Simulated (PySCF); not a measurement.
# Ways to converge the SCF of SbBr⁻

Aim: find out which solver settings change the answer for SbBr⁻.

Method: method and basis as typed in the scripts; program: PySCF 2.14.0.

5 further runs of the same task are left out: 2 for a known fault of the program, 3 that didn't finish.

### Step 1. The system as given

SbBr⁻: 2 atoms, charge -1, spin multiplicity 2.

Bond lengths: Sb1–Br2 2.580 Å.

### Step 2. Base script

File input.py:

```python
from pyscf import gto, scf, mp

mol = gto.M(
    atom='Sb 0 0 0; Br 0 0 2.58',
    basis='sbkjc',
    ecp={'Sb': 'sbkjc', 'Br': 'sbkjc'},
    charge=-1,
    spin=1,
    verbose=3,
)
mf = scf.UHF(mol)
mf.kernel()
mp.MP2(mf).kernel()
mf.dip_moment()
print('orbital energies (hartree):', [e[max(0, n-3):n+3].round(4) for e, n in zip(mf.mo_energy, mol.nelec)])
```

Command:

```bash
> OMP_NUM_THREADS=1 python input.py
```

The log of this run is left out.

Base result: E(SCF) = -18.479471 Eh, E(MP2) − E(SCF) = -0.04187 Eh, ⟨S²⟩ = 0.753.

The bond length is a typed value, not an optimised one. The dipole of an ion depends on the origin.

### Step 3. Damping 0.95

Edit 1 changes damping: none → 0.95.

Edit input.py of step 2 so:

```diff
@@ -11,2 +11,4 @@
 mf = scf.UHF(mol)
+mf.damp = 0.95
+mf.diis_start_cycle = 8
 mf.kernel()
```

Command:

```bash
> OMP_NUM_THREADS=1 python input.py
```

Standard output:

```text
WARN: HOMO -0.0757305764851607 >= LUMO -0.0757305764851607

converged SCF energy = -18.4794707064723  <S^2> = 0.7526992  2S+1 = 2.0026974
E(UMP2) = -18.5213384341264  E_corr = -0.0418677276541307
E(SCS-UMP2) = -18.5224813917222  E_corr = -0.0430106852498629

WARN: System has nonzero charge -1; the dipole moment is origin-dependent.
Location of origin: [0. 0. 0.]

Dipole moment(X, Y, Z, Debye):  0.00000, -0.00000, -5.91522
orbital energies (hartree): [array([-0.2265, -0.1084, -0.0711,  0.2113,  0.4113,  0.4329]), array([-0.2213, -0.216 , -0.049 ,  0.1946,  0.2264,  0.4425])]
```

Run time: 1.4 s. Hardware: 1 thread of Arm Neoverse N1, shared host; peak memory 0.14 GiB.

Result: E(SCF) = -18.479471 Eh (no change), E(MP2) − E(SCF) = -0.04187 Eh, ⟨S²⟩ = 0.753.

The script also starts DIIS later, which adds to the count of cycles.

### Step 4. Second-order solver on

Edit 2 changes second-order solver: off → on.

Edit input.py of step 2 so:

```diff
@@ -11,2 +11,3 @@
 mf = scf.UHF(mol)
+mf = mf.newton()
 mf.kernel()
```

Command:

```bash
> OMP_NUM_THREADS=1 python input.py
```

Standard output:

```text
WARN: HOMO -0.0757305764851607 >= LUMO -0.0757305764851607

converged SCF energy = -18.4794707063869  <S^2> = 0.75269936  2S+1 = 2.0026975
E(UMP2) = -18.5213385362767  E_corr = -0.0418678298898605
E(SCS-UMP2) = -18.5224814739138  E_corr = -0.0430107675269234

WARN: System has nonzero charge -1; the dipole moment is origin-dependent.
Location of origin: [0. 0. 0.]

Dipole moment(X, Y, Z, Debye): -0.00000,  0.00000, -5.91517
orbital energies (hartree): [array([-0.2265, -0.1084, -0.0711,  0.2113,  0.4113,  0.4329]), array([-0.2213, -0.216 , -0.049 ,  0.1946,  0.2264,  0.4425])]
```

Run time: 1.5 s. Hardware: 1 thread of Arm Neoverse N1, shared host.

Outcome: E(SCF) = -18.479471 Eh (no change), E(MP2) − E(SCF) = -0.04187 Eh, ⟨S²⟩ = 0.753.

### Step 5. DIIS space off

Edit 3 changes DIIS space: default → off.

Edit input.py of step 2 so:

```diff
@@ -11,2 +11,3 @@
 mf = scf.UHF(mol)
+mf.diis = False
 mf.kernel()
```

Command:

```bash
> OMP_NUM_THREADS=1 python input.py
```

Standard output:

```text
WARN: HOMO -0.0757305764851607 >= LUMO -0.0757305764851607

converged SCF energy = -18.4794707058366  <S^2> = 0.75269573  2S+1 = 2.0026939
E(UMP2) = -18.5213384857922  E_corr = -0.0418677799556461
E(SCS-UMP2) = -18.52248142658  E_corr = -0.0430107207434161

WARN: System has nonzero charge -1; the dipole moment is origin-dependent.
Location of origin: [0. 0. 0.]

Dipole moment(X, Y, Z, Debye): -0.00000, -0.00000, -5.91525
orbital energies (hartree): [array([-0.2265, -0.1084, -0.0711,  0.2113,  0.4113,  0.433 ]), array([-0.2213, -0.216 , -0.049 ,  0.1946,  0.2264,  0.4425])]
```

Run time: 1.5 s. Hardware: 1 thread of Arm Neoverse N1, shared host.

Result: E(SCF) = -18.479471 Eh (no change), E(MP2) − E(SCF) = -0.04187 Eh, ⟨S²⟩ = 0.753.

### Step 6. Cycle limit 200

Edit 4 changes cycle limit: 50 → 200.

Edit input.py of step 2 so:

```diff
@@ -11,2 +11,3 @@
 mf = scf.UHF(mol)
+mf.max_cycle = 200
 mf.kernel()
```

Command:

```bash
> OMP_NUM_THREADS=1 python input.py
```

Standard output:

```text
WARN: HOMO -0.0757305764851607 >= LUMO -0.0757305764851607

converged SCF energy = -18.4794707064679  <S^2> = 0.75269926  2S+1 = 2.0026974
E(UMP2) = -18.5213384333465  E_corr = -0.0418677268785401
E(SCS-UMP2) = -18.5224813902519  E_corr = -0.0430106837839522

WARN: System has nonzero charge -1; the dipole moment is origin-dependent.
Location of origin: [0. 0. 0.]

Dipole moment(X, Y, Z, Debye):  0.00000, -0.00000, -5.91522
orbital energies (hartree): [array([-0.2265, -0.1084, -0.0711,  0.2113,  0.4113,  0.4329]), array([-0.2213, -0.216 , -0.049 ,  0.1946,  0.2264,  0.4425])]
```

Wall time 1.4 s (1 thread of Arm Neoverse N1, shared host).

Result: E(SCF) = -18.479471 Eh (no change), E(MP2) − E(SCF) = -0.04187 Eh, ⟨S²⟩ = 0.753.

### Step 7. Smearing width 0.05 hartree

Edit 5 changes smearing width: none → 0.05 hartree; step after the SCF: mp2 → none.

Edit input.py of step 2 so:

```diff
@@ -1,2 +1,2 @@
-from pyscf import gto, scf, mp
+from pyscf import gto, scf
 
@@ -11,4 +11,4 @@
 mf = scf.UHF(mol)
+mf = scf.addons.smearing_(mf, sigma=0.05, method='fermi')
 mf.kernel()
-mp.MP2(mf).kernel()
 mf.dip_moment()
```

Command:

```bash
> OMP_NUM_THREADS=1 python input.py
```

Standard output:

```text
converged SCF energy = -18.3527891081019  <S^2> = -1.9539925e-14  2S+1 = 1

WARN: System has nonzero charge -1; the dipole moment is origin-dependent.
Location of origin: [0. 0. 0.]

Dipole moment(X, Y, Z, Debye):  0.00000,  0.00000, -5.31622
orbital energies (hartree): [array([-0.2308, -0.0102, -0.0102,  0.2063,  0.4311,  0.4331]), array([-0.2355, -0.2308, -0.0102, -0.0102,  0.2063,  0.4311])]
```

It took 1.2 s on 1 thread of Arm Neoverse N1, shared host.

This run: E(SCF) = -18.352789 Eh, ⟨S²⟩ = 0.000.

Smearing with one chemical potential does not keep the typed spin. The energy is that at the smeared occupations, without the entropy term. Smearing with one chemical potential need not keep the typed spin, and ⟨S²⟩ has no meaning at fractional occupations. Both spins end with the same levels: the smearing has lost the typed open shell.

### Step 8. Initial guess hcore

Edit 6 changes initial guess: minao → hcore.

Edit input.py of step 2 so:

```diff
@@ -11,2 +11,3 @@
 mf = scf.UHF(mol)
+mf.init_guess = 'hcore'
 mf.kernel()
```

Command:

```bash
> OMP_NUM_THREADS=1 python input.py
```

Standard output:

```text
WARN: HOMO -2.92763547201308 >= LUMO -2.92763547201308

converged SCF energy = -18.4794707064756  <S^2> = 0.75269932  2S+1 = 2.0026975
E(UMP2) = -18.5213384267283  E_corr = -0.0418677202527015
E(SCS-UMP2) = -18.5224813839712  E_corr = -0.0430106774956687

WARN: System has nonzero charge -1; the dipole moment is origin-dependent.
Location of origin: [0. 0. 0.]

Dipole moment(X, Y, Z, Debye): -0.00000, -0.00000, -5.91522
orbital energies (hartree): [array([-0.2265, -0.1084, -0.0711,  0.2113,  0.4113,  0.4329]), array([-0.2213, -0.216 , -0.049 ,  0.1946,  0.2264,  0.4425])]
```

Wall time 1.4 s (1 thread of Arm Neoverse N1, shared host).

This run: E(SCF) = -18.479471 Eh (no change), E(MP2) − E(SCF) = -0.04187 Eh, ⟨S²⟩ = 0.753.

### Step 9. Comparison

```csv
run,E(SCF) (hartree),from base (eV),after the SCF
base,-18.479471,0,MP2 correlation -1.139 eV
damping 0.95,-18.479471,0.0000,MP2 correlation -1.139 eV
second-order solver on,-18.479471,0.0000,MP2 correlation -1.139 eV
DIIS space off,-18.479471,0.0000,MP2 correlation -1.139 eV
cycle limit 200,-18.479471,0.0000,MP2 correlation -1.139 eV
smearing width 0.05 hartree,-18.352789,not comparable,n/a
initial guess hcore,-18.479471,0.0000,MP2 correlation -1.139 eV
```

Wall time on 1 thread of Arm Neoverse N1, shared host, start-up included: base 1.4 s; damping 0.95 1.4 s; second-order solver on 1.5 s; DIIS space off 1.5 s; cycle limit 200 1.4 s; smearing width 0.05 hartree 1.2 s; initial guess hcore 1.4 s.

In words: The SCF energy stays the same, to the digits that matter, with damping 0.95 or second-order solver on or DIIS space off or cycle limit 200 or initial guess hcore.
